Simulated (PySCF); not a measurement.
# CdH⁻ at other levels of theory, part 2 of 3

PySCF 2.14.0; each run moves one setting of the base script, with the edits that it forces. The steps go on from the part before.

## Step 3: NEVPT2 (RHF)

Run 1 changes step after the SCF: none → nevpt2; SCF type: RKS → RHF; functional: pbe → none (Hartree–Fock); active space: none → 4 electrons in 6 orbitals.

The input, input.py:

```python
from pyscf import gto, scf, mcscf, mrpt

mol = gto.M(
    atom='Cd 0 0 0; H 0 0 1.638',
    basis='def2-svp',
    ecp={'Cd': 'def2-svp'},
    charge=-1,
    spin=0,
    symmetry=True,
    verbose=4,
)
mf = scf.RHF(mol)
mf.kernel()
mc = mcscf.CASSCF(mf, 6, 4)
mc.kernel()
mc.analyze()
mrpt.NEVPT(mc).kernel()
mf.dip_moment()
print('orbital energies (hartree):', mf.mo_energy[..., max(0, mol.nelec[1]-3):mol.nelec[0]+3].round(4))
```

Run with:

```sh
$ python input.py
```

The log of the run:

```text
[... 32 set-up lines left out, the same as in an earlier log ...]
******** <class 'pyscf.scf.hf_symm.SymAdaptedRHF'> ********
method = SymAdaptedRHF
[... 16 set-up lines left out, the same as in an earlier log ...]
init E= -152.716158030498
HOMO (A1) = -0.607635527191936  LUMO (E1y) = -0.396308283858912  gap/eV = 5.75051
cycle= 1 E= -166.78058740963  delta_E= -14.1  |g|= 1.46  |ddm|= 3.16
HOMO (A1) = 0.134829706068391  LUMO (E1y) = 0.296659318470947  gap/eV = 4.40361
cycle= 2 E= -167.155907568334  delta_E= -0.375  |g|= 1.03  |ddm|=  3.9
HOMO (A1) = 0.0285256584585101  LUMO (E1y) = 0.250305962059769  gap/eV = 6.03495
cycle= 3 E= -167.343442623149  delta_E= -0.188  |g|= 0.048  |ddm|= 0.882
HOMO (A1) = 0.00354742926514895  LUMO (E1y) = 0.236196197767723  gap/eV = 6.33070
cycle= 4 E= -167.345559454646  delta_E= -0.00212  |g|= 0.0147  |ddm|= 0.264
HOMO (A1) = 0.000839208924864998  LUMO (E1y) = 0.23166204223073  gap/eV = 6.28101
cycle= 5 E= -167.345773400082  delta_E= -0.000214  |g|= 0.00228  |ddm|= 0.108
HOMO (A1) = 0.00101348650433675  LUMO (E1y) = 0.231648114681888  gap/eV = 6.27589
cycle= 6 E= -167.345779372  delta_E= -5.97e-06  |g|= 0.000955  |ddm|= 0.0173
HOMO (A1) = 0.00102862442287943  LUMO (E1y) = 0.231635038613233  gap/eV = 6.27512
cycle= 7 E= -167.345779970392  delta_E= -5.98e-07  |g|= 0.000241  |ddm|= 0.00533
HOMO (A1) = 0.00104322544279967  LUMO (E1y) = 0.231614906216154  gap/eV = 6.27418
cycle= 8 E= -167.345780061168  delta_E= -9.08e-08  |g|= 4.85e-05  |ddm|= 0.00301
HOMO (A1) = 0.00104088340313169  LUMO (E1y) = 0.23161302175564  gap/eV = 6.27419
cycle= 9 E= -167.345780064352  delta_E= -3.18e-09  |g|= 7.36e-06  |ddm|= 0.00061
HOMO (A1) = 0.00104126424663598  LUMO (E1y) = 0.231612829134338  gap/eV = 6.27417
cycle= 10 E= -167.345780064417  delta_E= -6.5e-11  |g|= 1.61e-06  |ddm|= 7.29e-05
HOMO (A1) = 0.00104117730266751  LUMO (E1y) = 0.231612715272733  gap/eV = 6.27417
Extra cycle  E= -167.34578006442  delta_E= -2.9e-12  |g|= 6.65e-07  |ddm|= 8.66e-06
converged SCF energy = -167.34578006442

******** <class 'pyscf.mcscf.mc1step_symm.SymAdaptedCASSCF'> ********
CAS (2e+2e, 6o), ncore = 9, nvir = 21
max_cycle_macro = 50
max_cycle_micro = 4
conv_tol = 1e-07
conv_tol_grad = None
orbital rotation max_stepsize = 0.02
orbital rotation threshold for CI restart = 0.01
augmented hessian ah_max_cycle = 30
augmented hessian ah_conv_tol = 1e-12
augmented hessian ah_linear dependence = 1e-14
augmented hessian ah_level shift = 1e-08
augmented hessian ah_start_tol = 2.5
augmented hessian ah_start_cycle = 3
augmented hessian ah_grad_trust_region = 3
kf_trust_region = 3
kf_interval = 4
ci_response_space = 4
ci_grad_trust_region = 3
with_dep4 0
natorb = False
canonicalization = True
sorting_mo_energy = False
ao2mo_level = 2
internal_rotation = False
******** <class 'pyscf.fci.direct_spin1_symm.FCISolver'> ********
max. cycles = 50
conv_tol = 1e-08
davidson only = False
linear dependence = 1e-12
level shift = 0.001
max iter space = 12
nroots = 1
pspace_size = 400
spin = None
CI wfn symmetry = None
Symmetries of active orbitals: A1 A1 E1x E1y A1 A1
Active space CI wfn symmetry = A1
CASCI E = -167.361286322371  S^2 = 0.0000000
Set conv_tol_grad to 0.000316228
macro iter   1 ( 21 JK    4 micro), CASSCF E = -167.374218359623  dE = -1.29320373e-02  S^2 = 0.0000000
               |grad[o]|=0.0212  |grad[c]|=0.0164  |ddm|=0.0662  |maxRot[o]|=0.311
macro iter   2 ( 21 JK    4 micro), CASSCF E = -167.379741128059  dE = -5.52276844e-03  S^2 = 0.0000000
               |grad[o]|=0.0192  |grad[c]|=0.0113  |ddm|=0.0184  |maxRot[o]|=0.308
macro iter   3 ( 21 JK    4 micro), CASSCF E = -167.380471873593  dE = -7.30745534e-04  S^2 = 0.0000000
               |grad[o]|=0.00542  |grad[c]|=0.0054  |ddm|=0.00945  |maxRot[o]|=0.313
macro iter   4 ( 15 JK    4 micro), CASSCF E = -167.380567884760  dE = -9.60111666e-05  S^2 = 0.0000000
               |grad[o]|=0.0022  |grad[c]|=0.00165  |ddm|=0.00414  |maxRot[o]|=0.138
macro iter   5 (  8 JK    2 micro), CASSCF E = -167.380569150232  dE = -1.26547221e-06  S^2 = 0.0000000
               |grad[o]|=0.000395  |grad[c]|=0.000331  |ddm|=0.00053  |maxRot[o]|=0.0118
macro iter   6 (  4 JK    1 micro), CASSCF E = -167.380569283313  dE = -1.33080761e-07  S^2 = 0.0000000
               |grad[o]|=5.61e-05  |grad[c]|=0.000211  |ddm|=9.77e-05  |maxRot[o]|=0.00302
macro iter   7 (  3 JK    1 micro), CASSCF E = -167.380569335237  dE = -5.19241610e-08  S^2 = 0.0000000
               |grad[o]|=3.33e-05  |grad[c]|=0.000136  |ddm|=7.55e-05  |maxRot[o]|=0.00173
1-step CASSCF converged in   7 macro ( 93 JK  20 micro) steps
CASSCF canonicalization
Density matrix diagonal elements [1.96918208 1.89426124 0.05241726 0.05241726 0.02088314 0.01083901]
CASSCF energy = -167.380569335237
CASCI E = -167.380569335237  E(CI) = -2.07523960500185  S^2 = 0.0000000
Natural occ [1.97826337 1.88604945 0.05241726 0.05241726 0.0231624  0.00769025]
Natural orbital (expansion on meta-Lowdin AOs) in CAS space
               #1        #2        #3        #4        #5
0 Cd 4s         -0.01061  -0.01498   0.00000   0.00000  -0.00890
0 Cd 5s         -0.35947  -0.87984   0.00000   0.00000  -0.27237
0 Cd 6s          0.04402  -0.17799   0.00000  -0.00000   0.13553
0 Cd 7s          0.04060  -0.02995   0.00000  -0.00000   0.05243
0 Cd 8s          0.05888   0.02554   0.00000  -0.00000   0.06406
0 Cd 4px        -0.05014   0.03617   0.00000   0.00000  -0.01410
0 Cd 4py         0.00000   0.00000  -0.17756   0.00000   0.00000
0 Cd 4pz         0.00000   0.00000   0.00000  -0.17756   0.00000
0 Cd 5px        -0.00294  -0.05011  -0.00000   0.00000   0.11528
0 Cd 5py         0.00000  -0.00000   0.13608  -0.00000   0.00000
0 Cd 5pz        -0.00000  -0.00000   0.00000  -0.13608  -0.00000
0 Cd 6px        -0.13997   0.20458   0.00000   0.00000  -0.34799
0 Cd 6py         0.00000  -0.00000  -0.95470   0.00000   0.00000
0 Cd 6pz         0.00000   0.00000  -0.00000   0.95470  -0.00000
0 Cd 4dxy        0.00000   0.00000   0.00000  -0.08448  -0.00000
0 Cd 4dyz       -0.02876  -0.00124   0.00000   0.00000   0.22173
0 Cd 4dz^2       0.00000  -0.00000   0.08448  -0.00000  -0.00000
0 Cd 4dxz       -0.00000   0.00000   0.00000  -0.00000   0.00000
0 Cd 4dx2-y2    -0.00000   0.00000  -0.00000   0.00000   0.00000
0 Cd 5dxy        0.00000   0.00000   0.00000  -0.17349  -0.00000
0 Cd 5dyz        0.07827  -0.10473   0.00000   0.00000   0.09079
0 Cd 5dz^2       0.00000  -0.00000   0.17349   0.00000  -0.00000
0 Cd 5dxz        0.00000  -0.00000   0.00000  -0.00000  -0.00000
0 Cd 5dx2-y2    -0.00000  -0.00000   0.00000  -0.00000   0.00000
0 Cd 4f-3       -0.00000   0.00000   0.00000  -0.00000  -0.00000
0 Cd 4f-2        0.00000  -0.00000   0.00000  -0.00000   0.00000
0 Cd 4f-1        0.00000   0.00000  -0.00000  -0.00067   0.00000
0 Cd 4f+0        0.00159   0.00452  -0.00000   0.00000  -0.01969
0 Cd 4f+1        0.00000  -0.00000  -0.00067  -0.00000  -0.00000
0 Cd 4f+2       -0.00000  -0.00000  -0.00000   0.00000   0.00000
0 Cd 4f+3       -0.00000  -0.00000   0.00000  -0.00000   0.00000
1 H 1s           0.89276  -0.24318   0.00000  -0.00000  -0.34173
1 H 2s           0.18483  -0.27126   0.00000   0.00000   0.76615
1 H 2px          0.00000  -0.00000   0.03564   0.00000  -0.00000
1 H 2py         -0.00000  -0.00000   0.00000   0.03564  -0.00000
1 H 2pz         -0.05802   0.05515  -0.00000  -0.00000  -0.06607
               #6
0 Cd 4s         -0.01677
0 Cd 5s         -0.08650
0 Cd 6s          0.71208
0 Cd 7s          0.27025
0 Cd 8s         -0.03069
0 Cd 4px         0.02898
0 Cd 4py         0.00000
0 Cd 4pz         0.00000
0 Cd 5px         0.57383
0 Cd 5py         0.00000
0 Cd 5pz        -0.00000
0 Cd 6px         0.05761
0 Cd 6py         0.00000
0 Cd 6pz         0.00000
0 Cd 4dxy        0.00000
0 Cd 4dyz       -0.09424
0 Cd 4dz^2       0.00000
0 Cd 4dxz        0.00000
0 Cd 4dx2-y2    -0.00000
0 Cd 5dxy        0.00000
0 Cd 5dyz       -0.16582
0 Cd 5dz^2       0.00000
0 Cd 5dxz       -0.00000
0 Cd 5dx2-y2     0.00000
0 Cd 4f-3        0.00000
0 Cd 4f-2       -0.00000
0 Cd 4f-1        0.00000
0 Cd 4f+0        0.00604
0 Cd 4f+1        0.00000
0 Cd 4f+2       -0.00000
0 Cd 4f+3       -0.00000
1 H 1s          -0.01273
1 H 2s          -0.18362
1 H 2px          0.00000
1 H 2py         -0.00000
1 H 2pz          0.08650
<mo_coeff-mcscf|mo_coeff-hf>  1      1        0.99999940
<mo_coeff-mcscf|mo_coeff-hf>  2      2        0.99999993
<mo_coeff-mcscf|mo_coeff-hf>  3      3        0.99999993
<mo_coeff-mcscf|mo_coeff-hf>  4      4        0.99999914
<mo_coeff-mcscf|mo_coeff-hf>  5      5        0.96523447
<mo_coeff-mcscf|mo_coeff-hf>  6      6        0.99999996
<mo_coeff-mcscf|mo_coeff-hf>  7      7        0.99999996
<mo_coeff-mcscf|mo_coeff-hf>  8      8        0.99999688
<mo_coeff-mcscf|mo_coeff-hf>  9      9        0.99999688
<mo_coeff-mcscf|mo_coeff-hf>  10     10       0.97221027
<mo_coeff-mcscf|mo_coeff-hf>  11     11       0.99284900
<mo_coeff-mcscf|mo_coeff-hf>  12     12       0.93600620
<mo_coeff-mcscf|mo_coeff-hf>  13     13       0.93600620
<mo_coeff-mcscf|mo_coeff-hf>  14     14       0.64534900
<mo_coeff-mcscf|mo_coeff-hf>  14     23       0.60455307
<mo_coeff-mcscf|mo_coeff-hf>  14     24      -0.45606968
<mo_coeff-mcscf|mo_coeff-hf>  15     15       0.82430465
<mo_coeff-mcscf|mo_coeff-hf>  15     18      -0.55294349
<mo_coeff-mcscf|mo_coeff-hf>  16     16       0.94368294
<mo_coeff-mcscf|mo_coeff-hf>  17     17       0.94368294
<mo_coeff-mcscf|mo_coeff-hf>  18     14      -0.57289239
<mo_coeff-mcscf|mo_coeff-hf>  18     15       0.41722714
<mo_coeff-mcscf|mo_coeff-hf>  18     18       0.56377826
<mo_coeff-mcscf|mo_coeff-hf>  19     19       0.96931334
<mo_coeff-mcscf|mo_coeff-hf>  20     20       0.96931334
<mo_coeff-mcscf|mo_coeff-hf>  21     21       0.99999996
<mo_coeff-mcscf|mo_coeff-hf>  22     22       0.99999996
<mo_coeff-mcscf|mo_coeff-hf>  23     14       0.48419493
<mo_coeff-mcscf|mo_coeff-hf>  23     18       0.60707879
<mo_coeff-mcscf|mo_coeff-hf>  23     23      -0.47559154
<mo_coeff-mcscf|mo_coeff-hf>  24     23       0.48932451
<mo_coeff-mcscf|mo_coeff-hf>  24     24       0.85393481
<mo_coeff-mcscf|mo_coeff-hf>  25     25       0.99994906
<mo_coeff-mcscf|mo_coeff-hf>  26     26       0.99994906
<mo_coeff-mcscf|mo_coeff-hf>  27     27       0.99966936
<mo_coeff-mcscf|mo_coeff-hf>  28     28       0.99933251
<mo_coeff-mcscf|mo_coeff-hf>  29     29       1.00000000
<mo_coeff-mcscf|mo_coeff-hf>  30     30       1.00000000
<mo_coeff-mcscf|mo_coeff-hf>  31     31       1.00000000
<mo_coeff-mcscf|mo_coeff-hf>  32     32       1.00000000
<mo_coeff-mcscf|mo_coeff-hf>  33     33       0.99999945
<mo_coeff-mcscf|mo_coeff-hf>  34     34       0.99999945
<mo_coeff-mcscf|mo_coeff-hf>  35     35       0.99944365
<mo_coeff-mcscf|mo_coeff-hf>  36     36       0.99999999
** Largest CI components **
  [alpha occ-orbitals] [beta occ-orbitals]            CI coefficient
  [0 1]                [0 1]                          -0.965350501868
  [0 2]                [0 2]                           0.141099731415
  [0 3]                [0 3]                           0.141099731415
 ** Mulliken pop on meta-lowdin orthogonal AOs  **
 ** Mulliken pop  **
pop of  0 Cd 4s           1.81780
pop of  0 Cd 5s           1.72545
pop of  0 Cd 6s           0.07145
pop of  0 Cd 7s           0.06785
pop of  0 Cd 8s           0.12560
pop of  0 Cd 4px          1.99567
pop of  0 Cd 4py          1.78910
pop of  0 Cd 4pz          1.78910
pop of  0 Cd 5px          0.01162
pop of  0 Cd 5py          0.17757
pop of  0 Cd 5pz          0.17757
pop of  0 Cd 6px          0.13302
pop of  0 Cd 6py          0.08290
pop of  0 Cd 6pz          0.08290
pop of  0 Cd 4dxy         1.52457
pop of  0 Cd 4dyz         1.54449
pop of  0 Cd 4dz^2        1.52457
pop of  0 Cd 4dxz         1.52840
pop of  0 Cd 4dx2-y2      1.99912
pop of  0 Cd 5dxy         0.45914
pop of  0 Cd 5dyz         0.40998
pop of  0 Cd 5dz^2        0.45914
pop of  0 Cd 5dxz         0.47160
pop of  0 Cd 5dx2-y2      0.00088
pop of  0 Cd 4f-3         0.00000
pop of  0 Cd 4f-2         0.00000
pop of  0 Cd 4f-1         0.00000
pop of  0 Cd 4f+0         0.00008
pop of  0 Cd 4f+1         0.00000
pop of  0 Cd 4f+2         0.00000
pop of  0 Cd 4f+3         0.00000
pop of  1 H 1s            1.72432
pop of  1 H 2s            0.24287
pop of  1 H 2px           0.01914
pop of  1 H 2py           0.01914
pop of  1 H 2pz           0.02495
 ** Mulliken atomic charges  **
charge of    0Cd =      0.03042
charge of    1H =     -1.03042
Mulliken spin population analysis on meta-Lowdin AOs:
 ** Mulliken pop on meta-lowdin orthogonal AOs  **
 ** Mulliken pop  **
pop of  0 Cd 4s          -0.00000
pop of  0 Cd 5s          -0.00000
pop of  0 Cd 6s          -0.00000
pop of  0 Cd 7s           0.00000
pop of  0 Cd 8s           0.00000
pop of  0 Cd 4px         -0.00000
pop of  0 Cd 4py          0.00000
pop of  0 Cd 4pz          0.00000
pop of  0 Cd 5px         -0.00000
pop of  0 Cd 5py          0.00000
pop of  0 Cd 5pz         -0.00000
pop of  0 Cd 6px          0.00000
pop of  0 Cd 6py          0.00000
pop of  0 Cd 6pz         -0.00000
pop of  0 Cd 4dxy        -0.00000
pop of  0 Cd 4dyz        -0.00000
pop of  0 Cd 4dz^2       -0.00000
pop of  0 Cd 4dxz        -0.00000
pop of  0 Cd 4dx2-y2     -0.00000
pop of  0 Cd 5dxy        -0.00000
pop of  0 Cd 5dyz         0.00000
pop of  0 Cd 5dz^2       -0.00000
pop of  0 Cd 5dxz        -0.00000
pop of  0 Cd 5dx2-y2      0.00000
pop of  0 Cd 4f-3         0.00000
pop of  0 Cd 4f-2         0.00000
pop of  0 Cd 4f-1        -0.00000
pop of  0 Cd 4f+0         0.00000
pop of  0 Cd 4f+1         0.00000
pop of  0 Cd 4f+2         0.00000
pop of  0 Cd 4f+3         0.00000
pop of  1 H 1s           -0.00000
pop of  1 H 2s            0.00000
pop of  1 H 2px           0.00000
pop of  1 H 2py          -0.00000
pop of  1 H 2pz           0.00000
 ** Mulliken atomic charges  **
charge of    0Cd =     20.00000
charge of    1H =      1.00000
spop of 0 Cd 4s        -0.00000
spop of 0 Cd 5s        -0.00000
spop of 0 Cd 6s        -0.00000
spop of 0 Cd 7s         0.00000
spop of 0 Cd 8s         0.00000
spop of 0 Cd 4px       -0.00000
spop of 0 Cd 4py        0.00000
spop of 0 Cd 4pz        0.00000
spop of 0 Cd 5px       -0.00000
spop of 0 Cd 5py        0.00000
spop of 0 Cd 5pz       -0.00000
spop of 0 Cd 6px        0.00000
spop of 0 Cd 6py        0.00000
spop of 0 Cd 6pz       -0.00000
spop of 0 Cd 4dxy      -0.00000
spop of 0 Cd 4dyz      -0.00000
spop of 0 Cd 4dz^2     -0.00000
spop of 0 Cd 4dxz      -0.00000
spop of 0 Cd 4dx2-y2   -0.00000
spop of 0 Cd 5dxy      -0.00000
spop of 0 Cd 5dyz       0.00000
spop of 0 Cd 5dz^2     -0.00000
spop of 0 Cd 5dxz      -0.00000
spop of 0 Cd 5dx2-y2    0.00000
spop of 0 Cd 4f-3       0.00000
spop of 0 Cd 4f-2       0.00000
spop of 0 Cd 4f-1      -0.00000
spop of 0 Cd 4f+0       0.00000
spop of 0 Cd 4f+1       0.00000
spop of 0 Cd 4f+2       0.00000
spop of 0 Cd 4f+3       0.00000
spop of 1 H 1s         -0.00000
spop of 1 H 2s          0.00000
spop of 1 H 2px         0.00000
spop of 1 H 2py        -0.00000
spop of 1 H 2pz         0.00000
Mulliken atomic spins:
spin of  0Cd =      0.00000
spin of  1H =      0.00000

******** <class 'pyscf.mrpt.nevpt2.NEVPT'> ********
NEVPT2 (2e+2e, 6o), ncore = 9, nvir = 21
root = 0
Natural occ [1.97826337 1.88604945 0.05241726 0.05241726 0.0231624  0.00769025]
Natural orbital (expansion on meta-Lowdin AOs) in CAS space
               #1        #2        #3        #4        #5
0 Cd 4s         -0.01061  -0.01498   0.00000   0.00000  -0.00890
0 Cd 5s         -0.35947  -0.87984   0.00000   0.00000  -0.27237
0 Cd 6s          0.04402  -0.17799   0.00000  -0.00000   0.13553
0 Cd 7s          0.04060  -0.02995   0.00000  -0.00000   0.05243
0 Cd 8s          0.05888   0.02554   0.00000  -0.00000   0.06406
0 Cd 4px        -0.05014   0.03617   0.00000   0.00000  -0.01410
0 Cd 4py         0.00000   0.00000  -0.17756   0.00000   0.00000
0 Cd 4pz         0.00000   0.00000   0.00000  -0.17756   0.00000
0 Cd 5px        -0.00294  -0.05011  -0.00000   0.00000   0.11528
0 Cd 5py         0.00000  -0.00000   0.13608  -0.00000   0.00000
0 Cd 5pz        -0.00000  -0.00000   0.00000  -0.13608  -0.00000
0 Cd 6px        -0.13997   0.20458   0.00000   0.00000  -0.34799
0 Cd 6py         0.00000  -0.00000  -0.95470   0.00000   0.00000
0 Cd 6pz         0.00000   0.00000  -0.00000   0.95470  -0.00000
0 Cd 4dxy        0.00000   0.00000   0.00000  -0.08448  -0.00000
0 Cd 4dyz       -0.02876  -0.00124   0.00000   0.00000   0.22173
0 Cd 4dz^2       0.00000  -0.00000   0.08448  -0.00000  -0.00000
0 Cd 4dxz       -0.00000   0.00000   0.00000  -0.00000   0.00000
0 Cd 4dx2-y2    -0.00000   0.00000  -0.00000   0.00000   0.00000
0 Cd 5dxy        0.00000   0.00000   0.00000  -0.17349  -0.00000
0 Cd 5dyz        0.07827  -0.10473   0.00000   0.00000   0.09079
0 Cd 5dz^2       0.00000  -0.00000   0.17349   0.00000  -0.00000
0 Cd 5dxz        0.00000  -0.00000   0.00000  -0.00000  -0.00000
0 Cd 5dx2-y2    -0.00000  -0.00000   0.00000  -0.00000   0.00000
0 Cd 4f-3       -0.00000   0.00000   0.00000  -0.00000  -0.00000
0 Cd 4f-2        0.00000  -0.00000   0.00000  -0.00000   0.00000
0 Cd 4f-1        0.00000   0.00000  -0.00000  -0.00067   0.00000
0 Cd 4f+0        0.00159   0.00452  -0.00000   0.00000  -0.01969
0 Cd 4f+1        0.00000  -0.00000  -0.00067  -0.00000  -0.00000
0 Cd 4f+2       -0.00000  -0.00000  -0.00000   0.00000   0.00000
0 Cd 4f+3       -0.00000  -0.00000   0.00000  -0.00000   0.00000
1 H 1s           0.89276  -0.24318   0.00000  -0.00000  -0.34173
1 H 2s           0.18483  -0.27126   0.00000   0.00000   0.76615
1 H 2px          0.00000  -0.00000   0.03564   0.00000  -0.00000
1 H 2py         -0.00000  -0.00000   0.00000   0.03564  -0.00000
1 H 2pz         -0.05802   0.05515  -0.00000  -0.00000  -0.06607
               #6
0 Cd 4s         -0.01677
0 Cd 5s         -0.08650
0 Cd 6s          0.71208
0 Cd 7s          0.27025
0 Cd 8s         -0.03069
0 Cd 4px         0.02898
0 Cd 4py         0.00000
0 Cd 4pz         0.00000
0 Cd 5px         0.57383
0 Cd 5py         0.00000
0 Cd 5pz        -0.00000
0 Cd 6px         0.05761
0 Cd 6py         0.00000
0 Cd 6pz         0.00000
0 Cd 4dxy        0.00000
0 Cd 4dyz       -0.09424
0 Cd 4dz^2       0.00000
0 Cd 4dxz        0.00000
0 Cd 4dx2-y2    -0.00000
0 Cd 5dxy        0.00000
0 Cd 5dyz       -0.16582
0 Cd 5dz^2       0.00000
0 Cd 5dxz       -0.00000
0 Cd 5dx2-y2     0.00000
0 Cd 4f-3        0.00000
0 Cd 4f-2       -0.00000
0 Cd 4f-1        0.00000
0 Cd 4f+0        0.00604
0 Cd 4f+1        0.00000
0 Cd 4f+2       -0.00000
0 Cd 4f+3       -0.00000
1 H 1s          -0.01273
1 H 2s          -0.18362
1 H 2px          0.00000
1 H 2py         -0.00000
1 H 2pz          0.08650
<CAS-nat-orb|mo-hf>  10     10       0.92220255
<CAS-nat-orb|mo-hf>  11     11       0.95030158
<CAS-nat-orb|mo-hf>  12     12       0.93600620
<CAS-nat-orb|mo-hf>  13     13       0.93600620
<CAS-nat-orb|mo-hf>  14     14       0.58606938
<CAS-nat-orb|mo-hf>  14     15       0.41353380
<CAS-nat-orb|mo-hf>  14     23       0.50584414
<CAS-nat-orb|mo-hf>  14     24      -0.44236007
<CAS-nat-orb|mo-hf>  15     15       0.71576100
<CAS-nat-orb|mo-hf>  15     18      -0.52693060
Sr    (-1)',   E = -0.00394525723432
Si    (+1)',   E = -0.00321636042661
Sijrs (0)  ,   E = -0.28122587526077
Sijr  (+1) ,   E = -0.01680460922770
Srsi  (-1) ,   E = -0.02400843724872
Srs   (-2) ,   E = -0.00973396041491
Sij   (+2) ,   E = -0.00167957519279
Sir   (0)' ,   E = -0.02024118716746
Nevpt2 Energy = -0.360855262173275

WARN: System has nonzero charge -1; the dipole moment is origin-dependent.
Location of origin: [0. 0. 0.]

Dipole moment(X, Y, Z, Debye):  0.00000,  0.00000,  2.24853
orbital energies (hartree): [-0.5031 -0.2129  0.001   0.2316  0.2316  0.322 ]
```

Run time: 1.6 s. Hardware: 1 thread, shared host.

Outcome: E(SCF) = -167.345780 Eh, 10 cycles, E(CAS) − E(SCF) = -0.03479 Eh, NEVPT2 = -0.36086 Eh.

Natural occupations of the active orbitals: 1.98, 1.89, 0.05, 0.05, 0.02, 0.01. 

(Part 2 of 3 ends here.)
